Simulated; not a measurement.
# ZrTaO3: from a guess to a relaxed structure

The task: take a trial cell of ZrTaO3 to zero force and stress.

Method: DFT PBE, scalar-relativistic, plane waves, PAW.

**1. Starting point**

The structure is tetragonal, space group P4/mmm (No. 123). The conventional cell has a = 3.629 Å, b = 3.629 Å, c = 3.775 Å, α = 90.00°, β = 90.00°, γ = 90.00°. Around Zr (site symmetry 4/mmm) lie 6 O at 1.81 to 1.89 Å. Around Ta (site symmetry 4/mmm) lie 12 O at 2.57 to 2.62 Å. O (site symmetry 4/mmm) has 2 Zr at 1.89 Å and 4 Ta at 2.57 Å as nearest neighbours. O (site symmetry mmm) has 2 Zr at 1.81 Å and 4 Ta at 2.62 Å as nearest neighbours.

Coordinates:

```
Zr Ta O
1.0
     3.62872    0.00000    0.00000
     0.00000    3.62872    0.00000
     0.00000    0.00000    3.77468
Zr Ta O
1 1 3
Direct
  0.00000 0.00000 0.00000
  0.50000 0.50000 0.50000
  0.00000 0.00000 0.50000
  0.50000 0.00000 0.00000
  0.00000 0.50000 0.00000
```

Recipe of the guess: species swapped into a database cell of LaCuO3 (P4/mmm, No. 123), with Ta on the La sites and Zr on the Cu sites. Its size is a rough estimate.

**2. The guess as it stands, on a coarse mesh**

Contents of input.yaml:

```yaml
crystal:
  lattice:
    - [3.62872081, 0.0, 0.0]
    - [0.0, 3.62872081, 0.0]
    - [0.0, 0.0, 3.77467843]
  atoms:
    - { symbol: Zr, position: [0.0, 0.0, 0.0] }
    - { symbol: Ta, position: [0.5, 0.5, 0.5] }
    - { symbol: O, position: [0.0, 0.0, 0.5] }
    - { symbol: O, position: [0.5, 0.0, 0.0] }
    - { symbol: O, position: [0.0, 0.5, 0.0] }
basis:
  ecutwfc: 420
kpoints:
  mp_grid: { grid: [6, 6, 4] }
hamiltonian:
  xc: pbe
scf:
  occupations: { method: gaussian, width: 0.1 }
  lower_state_search: "off"
output:
  forces: true
  stress: true
  eigenvalues: true
```

Command:

```console
$ dft run input.yaml --threads 1 --pin off --max-ram 2560MiB --backend cpu --events-out ev --progress --plain --runs-dir out
```

Log (excerpt; [...] marks lines left out):

```text
[...]
SCF converged after 7 iterations
Free energy (F): -15812.592175 eV
[...]
E sigma→0 (E₀):  -15812.578768 eV
Entropy (-TS):   -0.026813 eV (-5.363 meV/atom)
Fermi energy:    19.309286 eV
[...]
--- Forces (eV/Å), atoms counted from 1 ---
  atom   1  Zr    -0.00000000    -0.00000000     0.00000000
  atom   2  Ta     0.00000000     0.00000000     0.00000000
  atom   3  O     -0.00000000     0.00000000     0.00000000
  atom   4  O      0.00000000    -0.00000000     0.00000000
  atom   5  O      0.00000000     0.00000000     0.00000000
[...]
--- Stress (GPa, compression-positive) ---
      118.646028       0.000000       0.000000
        0.000000     118.646028       0.000000
        0.000000       0.000000      88.088462
  P = ⅓ Tr σ = 108.4602 GPa (1084.602 kbar)
--- Band table (eV; the first three rows and the last of 30) ---
  k-point 0: bands = ["-50.3874", "-29.2203", "-16.9001", "-16.8939", "-16.8939", "-8.3647", "-8.3647", "-8.0793", "-2.4964", "-2.3740", "-2.2640", "12.6397", "12.7922", "12.7922", "13.3232", "13.3995", "13.3995", "15.5908", "16.4271", "16.4271", "17.1657", "17.5620", "17.6722", [...]
[...]
```

Run time: 2.4 s. Hardware: 1 thread of AMD EPYC 7R43 (Zen 3), shared host; peak memory 0.4 GiB.

Read-out: pressure 108.5 GPa, largest force 0.00 eV/Å, gap on this mesh none (metal). A cheap, loose relaxation comes first.

**3. Spin check on a coarse mesh**

input.yaml: that of step 2 with these lines changed.

```diff
@@ -7,3 +7,3 @@
     - { symbol: Zr, position: [0.0, 0.0, 0.0] }
-    - { symbol: Ta, position: [0.5, 0.5, 0.5] }
+    - { symbol: Ta, position: [0.5, 0.5, 0.5], spin: 1.0 }
     - { symbol: O, position: [0.0, 0.0, 0.5] }
@@ -24 +24,4 @@
   eigenvalues: true
+  populations: true
+magnetization:
+  spin_polarized: true
```

Command:

```console
$ dft run input.yaml --threads 1 --pin off --max-ram 2560MiB --backend cpu --events-out ev --progress --plain --runs-dir out
```

Log (excerpt; [...] marks lines left out):

```text
[...]
SCF converged after 17 iterations
Magnetization: 2.0749 μB (22.5374 up, 20.4626 down)
Absolute magnetization: 2.0774 μB (∫|ρ↑−ρ↓|, with the PAW one-centre terms)
Spin contamination: 0.0142 ħ² per cell (⟨S²⟩ above its minimum at these occupations)
Per-site moments (μB) at R_I (Å): [(0.010886615660530351, 0.7484236670625), (1.2284621694551183, 1.0584309003607935), (0.02315368943815663, 0.7785274261875), (0.02202612716285536, 0.7484236670625), (0.022026127162855284, 0.7484236670625)]
Free energy (F): -15812.706890 eV
[...]
E sigma→0 (E₀):  -15812.699766 eV
Entropy (-TS):   -0.014247 eV (-2.849 meV/atom)
Fermi energy:    19.255047 eV
[...]
--- Forces (eV/Å), atoms counted from 1 ---
  atom   1  Zr     0.00000000     0.00000000     0.00000000
  atom   2  Ta     0.00000000     0.00000000     0.00000000
  atom   3  O      0.00000000     0.00000000     0.00000000
  atom   4  O      0.00000000     0.00000000     0.00000000
  atom   5  O      0.00000000    -0.00000000     0.00000000
[...]
--- Stress (GPa, compression-positive) ---
      121.697860       0.000000       0.000000
        0.000000     121.697860       0.000000
        0.000000       0.000000      92.494985
  P = ⅓ Tr σ = 111.9636 GPa (1119.636 kbar)
--- Band table (eV; the first three rows and the last of 60) ---
  k-point 0 ↑: bands = ["-50.5707", "-29.2920", "-17.2546", "-17.2134", "-17.2134", "-8.4324", "-8.4324", "-8.1394", "-2.5128", "-2.3702", "-2.2508", "12.6115", "12.7753", "12.7753", "13.3269", "13.4074", "13.4074", "15.5982", "16.4209", "16.4209", "16.6288", "17.0052", "17.2966", [...]
--- Löwdin populations: 5 sites ---
  site symbol       q [e]    m [muB]
     0     Zr     11.1247     0.0604
     1     Ta     12.0286     1.9076
     2      O      6.5789     0.0293
     3      O      6.5414     0.0278
     4      O      6.5414     0.0278
  spilling = 0.004303 (of n_electrons = 43.000000)
```

Run time: 8.5 s. Hardware: 1 thread of AMD EPYC 7R43 (Zen 3), shared host; peak memory 0.43 GiB.

By site:

| atom | moment in the atom's sphere (μB) | Löwdin electrons |
| --- | --- | --- |
| Zr1 | 0.01 | 11.12 |
| Ta2 | 1.23 | 12.03 |
| O3 | 0.02 | 6.58 |
| O4 | 0.02 | 6.54 |
| O5 | 0.02 | 6.54 |

The Löwdin counts miss 0.19 of the 43 electrons, which the atomic orbitals do not span, so they are no charges.

The same cell is solved with trial moments on Ta. The largest site moment that stays is 1.23 μB and the cell's total 2.07 μB. The workflow keeps spin only above 0.25 μB on a site, so spin is kept from here on.

**4. Rough relaxation on the coarse mesh**

input.yaml: that of step 3 with these lines changed.

```diff
@@ -27 +27,6 @@
   spin_polarized: true
+relax:
+  adjacent_minimum: "off"
+  f_tol: 0.04
+  max_steps: 70
+  cell: { stress_tol: 0.4 }
```

Command:

```console
$ dft run input.yaml --threads 1 --pin off --max-ram 2560MiB --backend cpu --events-out ev --progress --plain --runs-dir out
```

Log:

```text
Warning: RAYON_NUM_THREADS=1 ignored (pool sized by the plan → 1); use --threads N
Engine: dft, x86_64-unknown-linux-gnu
Pseudopotentials: kind: paw
Pseudopotential: Zr, paw, valence charge 12, recommended cutoff 420 eV (normal), Zr.paw
Pseudopotential: Ta, paw, valence charge 13, recommended cutoff 420 eV (normal), Ta.paw
Pseudopotential: O, paw, valence charge 6, recommended cutoff 420 eV (normal), O.paw
Functional definition: PBE
  parameter kappa = 0.804
  parameter beta = 0.06672455060314922
  exchange = pbe_x(kappa = kappa, mu = beta*pi^2/3)
  correlation = pbe_c(beta = beta)
Crystal: 5 atoms, lattice volume = 49.704 Å³
Basis set: ecut = 420 eV, 957 PW (Γ), exchange–correlation on 50×50×54 points (8 copies of the dense FFT grid, shifted against one another)
Bands: 27, of which v1, the nominal top of the filled ones, is band 22 counted from 1 (21 counted from 0)
Symmetry: 16 space group operations
Space group: P4/mmm (ITA 123), of the structure as read, at distance tolerance 3.7e-5 Å
Magnetic group: BNS 123.339 (UNI 999), of the structure as read, at distance tolerance 3.7e-5 Å
k-points: 30 of 144
Non-local potential: Zr, projectors of the file, l = 0: 3, l = 1: 2, l = 2: 2, l = 3: 2
Non-local potential: Ta, projectors of the file, l = 0: 3, l = 1: 2, l = 2: 2, l = 3: 1
Non-local potential: O, projectors of the file, l = 0: 2, l = 1: 2, l = 2: 1
PAW form: soft (Blöchl's): semilocal exchange-correlation on the pseudo side does not see the compensation charge
PAW one-centre angular grid: Zr, 590 points (default); XC on 64 Gauss nodes
PAW one-centre angular grid: Ta, 590 points (default); XC on 64 Gauss nodes
PAW one-centre angular grid: O, 110 points (default); XC on 64 Gauss nodes
Initial density: superposition of atomic densities (chi_scale 0.1, normalization cell, long waves kept (reshape's long-wave potential 0.00 eV rms))
Starting moments: Σ|m| = 1 μB on 1 of 5 sites
Initial wavefunctions: pseudopotential atomic-orbital guess
Functional: x = pbe(κ = 0.804, μ = 0.2195149727645171), c = pbe(β = 0.06672455060314922)
SCF iter   1: F=—  HF=-15813.562266 eV  |F-HF|=—  |Δ(HF+E_count)|=         —  Δρ=4.71e-2 (↑4.10e-2 ↓4.71e-2)  dr2=3.21e0  dr2_m=1.14e-1  M=0.940 μB ∫|m|=0.940 μB  β_m=0.30  ethr=3.10e-3  ⟨swp⟩=5.3  Hψ=6892  notcnv=0
preconditioner: auto → Kerker (q_TF=auto, 2.663 Å⁻¹)  [metal: Δε(μ)=0.010 eV  Ē_g=11.021 eV  σ=0.100 eV  W_gap=0.06  n_scr=18 (ndim 8)  ℏωp=27.4 eV  f_vac=0.000  D(μ)=3.74/eV (n_scr^D=32)]
spin=Collinear: Kerker preconditioning applied to the charge; magnetization (m = ρ↑ − ρ↓) channel mixes plain (no charge-response kernel on spin).
SCF iter   2: F=—  HF=-15813.126538 eV  |F-HF|=—  |Δ(HF+E_count)|=   4.36e-1  Δρ=3.45e-2 (↑2.92e-2 ↓3.45e-2)  dr2=1.58e0  dr2_m=5.43e-2  M=1.005 μB ∫|m|=1.005 μB  β_m=0.30  ethr=3.10e-3  ⟨swp⟩=1.9  Hψ=2256  notcnv=0  defer=36
SCF iter   3: F=—  HF=-15812.652541 eV  |F-HF|=—  |Δ(HF+E_count)|=   4.74e-1  Δρ=1.34e-2 (↑1.01e-2 ↓1.34e-2)  dr2=1.28e-1  dr2_m=2.71e-2  M=1.095 μB ∫|m|=1.096 μB  β_m=0.30  ethr=3.10e-3  ⟨swp⟩=2.1  Hψ=2672  notcnv=0  defer=36
SCF iter   4: F=—  HF=-15812.633608 eV  |F-HF|=—  |Δ(HF+E_count)|=   1.89e-2  Δρ=7.50e-3 (↑7.50e-3 ↓6.79e-3)  dr2=1.49e-2  dr2_m=1.52e-2  M=1.171 μB ∫|m|=1.171 μB  β_m=1.00  ethr=2.97e-4  ⟨swp⟩=2.4  Hψ=3395  notcnv=0  defer=38
SCF iter   5: F=—  HF=-15812.659939 eV  |F-HF|=—  |Δ(HF+E_count)|=   2.63e-2  Δρ=4.85e-3 (↑4.85e-3 ↓4.03e-3)  dr2=7.29e-3  dr2_m=5.69e-3  M=1.362 μB ∫|m|=1.363 μB  β_m=1.00  ethr=3.46e-5  ⟨swp⟩=2.0  Hψ=2844  notcnv=0  defer=38
SCF iter   6: F=—  HF=-15812.672929 eV  |F-HF|=—  |Δ(HF+E_count)|=   1.30e-2  Δρ=3.10e-3 (↑2.96e-3 ↓3.10e-3)  dr2=6.49e-4  dr2_m=3.90e-3  M=1.518 μB ∫|m|=1.519 μB  β_m=1.00  ethr=1.70e-5  ⟨swp⟩=2.0  Hψ=2690  notcnv=0  defer=38
SCF iter   7: F=—  HF=-15812.681213 eV  |F-HF|=—  |Δ(HF+E_count)|=   8.28e-3  Δρ=3.26e-3 (↑3.17e-3 ↓3.26e-3)  dr2=8.91e-4  dr2_m=4.26e-3  M=1.680 μB ∫|m|=1.682 μB  β_m=1.00  ethr=1.51e-6  ⟨swp⟩=2.1  Hψ=2926  notcnv=0  defer=38
SCF iter   8: F=—  HF=-15812.690213 eV  |F-HF|=—  |Δ(HF+E_count)|=   9.00e-3  Δρ=3.69e-3 (↑3.63e-3 ↓3.69e-3)  dr2=2.84e-3  dr2_m=4.74e-3  M=1.850 μB ∫|m|=1.852 μB  β_m=1.00  ethr=1.51e-6  ⟨swp⟩=2.0  Hψ=2936  notcnv=0  defer=38
SCF iter   9: F=—  HF=-15812.699531 eV  |F-HF|=—  |Δ(HF+E_count)|=   9.32e-3  Δρ=3.28e-3 (↑3.28e-3 ↓3.05e-3)  dr2=3.78e-3  dr2_m=2.95e-3  M=1.980 μB ∫|m|=1.982 μB  β_m=1.00  ethr=1.51e-6  ⟨swp⟩=2.0  Hψ=2880  notcnv=0  defer=38
SCF iter  10: F=—  HF=-15812.704682 eV  |F-HF|=—  |Δ(HF+E_count)|=   5.15e-3  Δρ=2.51e-3 (↑2.51e-3 ↓2.12e-3)  dr2=4.30e-3  dr2_m=7.11e-4  M=2.036 μB ∫|m|=2.038 μB  β_m=1.00  ethr=1.51e-6  ⟨swp⟩=2.1  Hψ=3092  notcnv=0  defer=34
SCF iter  11: F=—  HF=-15812.706413 eV  |F-HF|=—  |Δ(HF+E_count)|=   1.73e-3  Δρ=2.33e-3 (↑2.33e-3 ↓1.87e-3)  dr2=4.64e-3  dr2_m=1.84e-4  M=2.057 μB ∫|m|=2.059 μB  β_m=0.30  ethr=1.51e-6  ⟨swp⟩=2.0  Hψ=2274  notcnv=0  defer=34
Mixer restart at iter 11: flushing history
spin-set hold released at iteration 11 (site moments contracting): the magnetisation degrees of freedom join the quasi-Newton model from the next iteration; the mixer history was flushed
SCF iter  12: F=—  HF=-15812.706589 eV  |F-HF|=—  |Δ(HF+E_count)|=   1.76e-4  Δρ=1.74e-3 (↑1.74e-3 ↓1.38e-3)  dr2=2.52e-3  dr2_m=1.18e-4  M=2.060 μB ∫|m|=2.062 μB  β_m=0.65  ethr=1.51e-6  ⟨swp⟩=2.1  Hψ=2277  notcnv=0  defer=34
SCF iter  13: F=—  HF=-15812.707053 eV  |F-HF|=—  |Δ(HF+E_count)|=   4.64e-4  Δρ=3.52e-4 (↑3.52e-4 ↓3.04e-4)  dr2=1.13e-4  dr2_m=1.19e-5  M=2.070 μB ∫|m|=2.073 μB  β_m=0.71  ethr=1.51e-6  ⟨swp⟩=2.0  Hψ=2875  notcnv=0  defer=34
SCF iter  14: F=—  HF=-15812.707094 eV  |F-HF|=—  |Δ(HF+E_count)|=   4.03e-5  Δρ=1.45e-4 (↑1.45e-4 ↓1.14e-4)  dr2=1.79e-5  dr2_m=2.36e-6  M=2.073 μB ∫|m|=2.075 μB  β_m=0.86  ethr=2.62e-7  ⟨swp⟩=2.2  Hψ=2311  notcnv=0  defer=34
SCF iter  15: F=—  HF=-15812.706889 eV  |F-HF|=—  |Δ(HF+E_count)|=   2.04e-4  Δρ=3.10e-5 (↑2.91e-5 ↓3.10e-5)  dr2=6.86e-7  dr2_m=8.93e-8  M=2.075 μB ∫|m|=2.077 μB  β_m=0.93  ethr=4.16e-8  ⟨swp⟩=2.1  Hψ=2827  notcnv=0  defer=35
iter 16 did not close the SCF: its close was put off for a magnetic moment that had not settled (scf_convergence_deferred on its scf_iter line)
SCF iter  16: F=-15812.706890 eV  HF=-15812.706890 eV  |F-HF|=1.59e-8  |Δ(HF+E_count)|=   6.28e-7  Δρ=6.86e-6 (↑6.86e-6 ↓5.43e-6)  dr2=2.96e-8  dr2_m=6.63e-9  M=2.075 μB ∫|m|=2.077 μB  β_m=0.96  ethr=2.33e-10  ⟨swp⟩=5.3  Hψ=6967  notcnv=0
iter 17 did not close the SCF: its close was put off until two iterations running show no level that it waits for move by more than its bar (scf_convergence_deferred on its scf_iter line)
SCF iter  17: F=-15812.706890 eV  HF=-15812.706890 eV  |F-HF|=4.18e-9  |Δ(HF+E_count)|=   3.32e-8  Δρ=3.53e-6 (↑3.53e-6 ↓2.19e-6)  dr2=8.21e-9  dr2_m=1.14e-9  M=2.075 μB ∫|m|=2.077 μB  β_m=0.95  ethr=6.89e-11  ⟨swp⟩=2.0  Hψ=5662  notcnv=0
SCF iter  18: F=-15812.706890 eV  HF=-15812.706890 eV  |F-HF|=4.80e-10  |Δ(HF+E_count)|=   1.31e-9  Δρ=1.60e-6 (↑1.60e-6 ↓1.24e-6)  dr2=1.52e-9  dr2_m=3.36e-10  M=2.075 μB ∫|m|=2.077 μB  ethr=1.91e-11  ⟨swp⟩=1.9  Hψ=4569  notcnv=0
SCF 1 converged in 18 iterations: F = -15812.706890 eV  dr2 = 1.52e-9
relax step   1: F+E_penalty+E_count = -15812.70688990 eV  Δ(F+E_penalty+E_count) = +0.000e0 eV  max|allowed force component| = 2.154e-29 eV/Å  Δτ_max = 0.0000 Å  P = +111.964 GPa  Ω = 49.704 Å³  (18 SCF iters, dr2 threshold 1.00e-7 eV, accepted)
[... from here on, the SCF cycles and remarks between the steps are left out ...]
relax step   2: F+E_penalty+E_count = -15816.22122568 eV  Δ(F+E_penalty+E_count) = -3.514e0 eV  max|allowed force component| = 2.800e-30 eV/Å  Δτ_max = 0.0000 Å  P = +50.213 GPa  Ω = 56.869 Å³  energy of the carried Pulay correction = -3.558e-2 eV  (9 SCF iters, dr2 threshold 5.00e-7 eV, accepted)
relax step   3: F+E_penalty+E_count = -15817.55182536 eV  Δ(F+E_penalty+E_count) = -1.331e0 eV  max|allowed force component| = 7.983e-29 eV/Å  Δτ_max = 0.0000 Å  P = +10.564 GPa  Ω = 64.381 Å³  energy of the carried Pulay correction = -6.812e-2 eV  (9 SCF iters, dr2 threshold 5.00e-7 eV, accepted)
relax step   4: F+E_penalty+E_count = -15817.63638205 eV  Δ(F+E_penalty+E_count) = -8.456e-2 eV  max|allowed force component| = 2.445e-30 eV/Å  Δτ_max = 0.0000 Å  P = +1.677 GPa  Ω = 66.722 Å³  energy of the carried Pulay correction = -7.741e-2 eV  (9 SCF iters, dr2 threshold 5.00e-7 eV, accepted)
relax step   5: F+E_penalty+E_count = -15817.64029912 eV  Δ(F+E_penalty+E_count) = -3.917e-3 eV  max|allowed force component| = 2.361e-29 eV/Å  Δτ_max = 0.0000 Å  P = -0.072 GPa  Ω = 67.199 Å³  energy of the carried Pulay correction = -7.925e-2 eV  (6 SCF iters, dr2 threshold 5.00e-7 eV, accepted)
relax step   6: F+E_penalty+E_count = -15818.01380982 eV  Δ(F+E_penalty+E_count) = -3.735e-1 eV  max|allowed force component| = 2.550e-29 eV/Å  Δτ_max = 0.0000 Å  P = +6.208 GPa  Ω = 67.199 Å³  stress off target by 6.73e0 GPa  SCF on the basis re-selected at this cell (its energy is not comparable with the rows above)  (8 SCF iters)
relax step   7: F+E_penalty+E_count = -15818.04983912 eV  Δ(F+E_penalty+E_count) = -3.603e-2 eV  max|allowed force component| = 4.891e-29 eV/Å  Δτ_max = 0.0000 Å  P = +0.793 GPa  Ω = 69.203 Å³  energy of the carried Pulay correction = -8.354e-3 eV  (7 SCF iters, dr2 threshold 5.00e-7 eV, accepted)
relax step   8: F+E_penalty+E_count = -15818.04913950 eV  Δ(F+E_penalty+E_count) = +6.996e-4 eV  max|allowed force component| = 1.578e-30 eV/Å  Δτ_max = 0.0000 Å  P = -0.006 GPa  Ω = 69.525 Å³  energy of the carried Pulay correction = -9.888e-3 eV  (6 SCF iters, dr2 threshold 5.00e-7 eV, accepted)
relax step   9: F+E_penalty+E_count = -15818.05960673 eV  Δ(F+E_penalty+E_count) = -1.047e-2 eV  max|allowed force component| = 1.262e-30 eV/Å  Δτ_max = 0.0000 Å  P = +0.022 GPa  Ω = 69.525 Å³  stress off target by 5.28e-2 GPa  SCF on the basis re-selected at this cell (its energy is not comparable with the rows above)  (5 SCF iters)
basis re-selected at this cell: Δ(F+E_penalty+E_count) = -1.047e-2 eV, ΔP = +0.028 GPa vs the last step (what re-selecting the basis moved, of the pressure what is left beyond the Pulay correction that the steps carried, after the strain that the cell walked since its last selection, with what the two solves' SCF thresholds leave and, on support functions, any second-order correction that the steps lacked; it is no measure of the basis error at this ecutwfc). This SCF's stress stands 5.28e-2 GPa from its target on what of the cell is left free (relax.cell.stress_tol is 4.00e-1 GPa) and its largest allowed force component is 1.26e-30 eV/Å (relax.f_tol is 4.00e-2 eV/Å): within both
SCF converged after 5 iterations
Magnetization: 2.9481 μB (22.9740 up, 20.0260 down)
Absolute magnetization: 3.0271 μB (∫|ρ↑−ρ↓|, with the PAW one-centre terms)
Spin contamination: 0.0285 ħ² per cell (⟨S²⟩ above its minimum at these occupations)
Per-site moments (μB) at R_I (Å): [(0.02742019349497278, 0.8478505678798012), (2.020602297698884, 1.1992929376507433), (-0.007203677725350286, 0.8478505678798012), (-0.004528714935533164, 0.8482057326172987), (-0.004528714935533174, 0.8482057326172987)]
Free energy (F): -15818.059607 eV
Harris-Foulkes:  -15818.059607 eV  (|F-HF|=3.64e-12)
Internal energy: -15818.040475 eV  (E = F + TS)
E sigma→0 (E₀):  -15818.050041 eV
Entropy (-TS):   -0.019132 eV (-3.826 meV/atom)
Fermi energy:    12.551472 eV
--- Per-component energies (eV) ---
  E_band       = -282.879370
  E_kinetic    = 1226.549494
  E_local      = -2339.661082  (includes V_loc(G=0)·N_el)
  E_nonlocal   = 232.294412
  E_hartree    = 785.386682
  E_xc         = -600.952358
  E_vxc        = -676.620375  (∫ρ·V_xc dr)
  E_paw        = -11821.824836  (= ΣΔE_a)
  E_vpaw       = -296.223326  (= ΣTr[D̂ρ^β])
  E_aug_tail   = 0.007496  (compensation charges beyond the density's cutoff)
  E_ewald      = -3299.840283
  E_smearing   = -0.019132  (= −TS)
  E_closure    = 0.000000  (closes the sum)
  Σ components = -15818.059607   (vs F -15818.059607, Δ=0.00e0)
--- Forces (eV/Å), atoms counted from 1 ---
  atom   1  Zr     0.00000000     0.00000000     0.00000000
  atom   2  Ta    -0.00000000     0.00000000     0.00000000
  atom   3  O      0.00000000     0.00000000     0.00000000
  atom   4  O     -0.00000000     0.00000000     0.00000000
  atom   5  O      0.00000000    -0.00000000     0.00000000
  max |Σ_I F_I| component: 3.16e-30 eV/Å
--- Stress (GPa, compression-positive) ---
        0.052791       0.000000       0.000000
        0.000000       0.052791       0.000000
        0.000000       0.000000      -0.039600
  P = ⅓ Tr σ = 0.0220 GPa (0.220 kbar)
--- Band table (eV; the first three rows and the last of 60) ---
  k-point 0 ↑: bands = ["-57.2299", "-36.8874", "-23.8513", "-23.8467", "-23.8467", "-15.1229", "-15.1224", "-15.1224", "-7.0707", "-6.6024", "-6.6002", "7.5967", "7.5967", "7.5973", "8.6623", "8.6659", "8.6659", "9.3564", "9.3564", "9.3612", "10.3594", "10.9466", "10.9588", "11.5189", "11.5262", "11.5262", "14.6464"]
[... 3 lines left out ...]
--- Relaxed structure (7 steps of the walk, 7 accepted, 2 SCFs on fresh bases) ---
  F+E_penalty+E_count = -15818.05960673 eV   max|allowed force component| = 1.262e-30 eV/Å   (the final SCF, on the basis selected at the relaxed cell)
  cell:  # Å, volume = 69.5248 Å³
    - [4.1125126429929635, -1.425584443917642e-33, 0.0]
    - [-1.425584443917642e-33, 4.1125126429929635, 0.0]
    - [0.0, 0.0, 4.110790632144491]
  atoms:
    - { symbol: Zr, position: [4.642474723897088e-35, 1.4940195815153908e-36, 0.0] }
    - { symbol: Ta, position: [0.5, 0.5, 0.49999999999999994] }
    - { symbol: O, position: [1.3279022264847984e-35, -1.8263838682965682e-36, 0.49999999999999994] }
    - { symbol: O, position: [0.5, -2.655674876249607e-36, 0.0] }
    - { symbol: O, position: [-5.638142240320704e-35, 0.5, 0.0] }
--- Löwdin populations: 5 sites ---
  site symbol       q [e]    m [muB]
     0     Zr     10.7748     0.1068
     1     Ta     11.9496     2.8258
     2      O      6.6951    -0.0058
     3      O      6.6952    -0.0033
     4      O      6.6952    -0.0033
  spilling = 0.004420 (of n_electrons = 43.000000)
```

It took 50 s on 1 thread of AMD EPYC 7R43 (Zen 3), shared host; peak memory 0.48 GiB.

The steps of the relaxation:

```
step  E - E(step 1) (eV/cell)  largest force component (eV/Å)  pressure (GPa)  volume (Å³)
   1                   0.0000                          0.0000          111.96        49.70
   2                  -3.5143                          0.0000           50.21        56.87
   3                  -4.8449                          0.0000           10.56        64.38
   4                  -4.9295                          0.0000            1.68        66.72
   5                  -4.9334                          0.0000           -0.07        67.20
   6                  -5.3069                          0.0000            6.21        67.20
   7                  -5.3429                          0.0000            0.79        69.20
   8                  -5.3422                          0.0000           -0.01        69.52
   9                  -5.3527                          0.0000            0.02        69.52
```

Step 1 is the start. Steps 6, 9 each repeat the geometry before them on a plane-wave basis chosen anew, so the energy can jump there without any move.

|  | before | after | change |
| --- | --- | --- | --- |
| a (Å) | 3.629 | 4.113 | +13.3 % |
| b (Å) | 3.629 | 4.113 | +13.3 % |
| c (Å) | 3.775 | 4.111 | +8.9 % |
| volume (Å³/atom) | 9.94 | 13.90 | +39.9 % |
| shortest distance (Å) | 1.814 | 2.055 | +13.3 % |
| space group (0.01 Å) | P4/mmm | Pm-3m | changed |

Forces and stress were held to the start's 16 operations: a distortion of lower symmetry was not tested.

By site:

```csv
atom,moment in the atom's sphere (μB),Löwdin electrons
Zr1,0.03,10.77
Ta2,2.02,11.95
O3,-0.01,6.70
O4,0.00,6.70
O5,0.00,6.70
```

The Löwdin counts miss 0.19 of the 43 electrons, which the atomic orbitals do not span, so they are no charges.

(Part 1 of 2 ends here.)
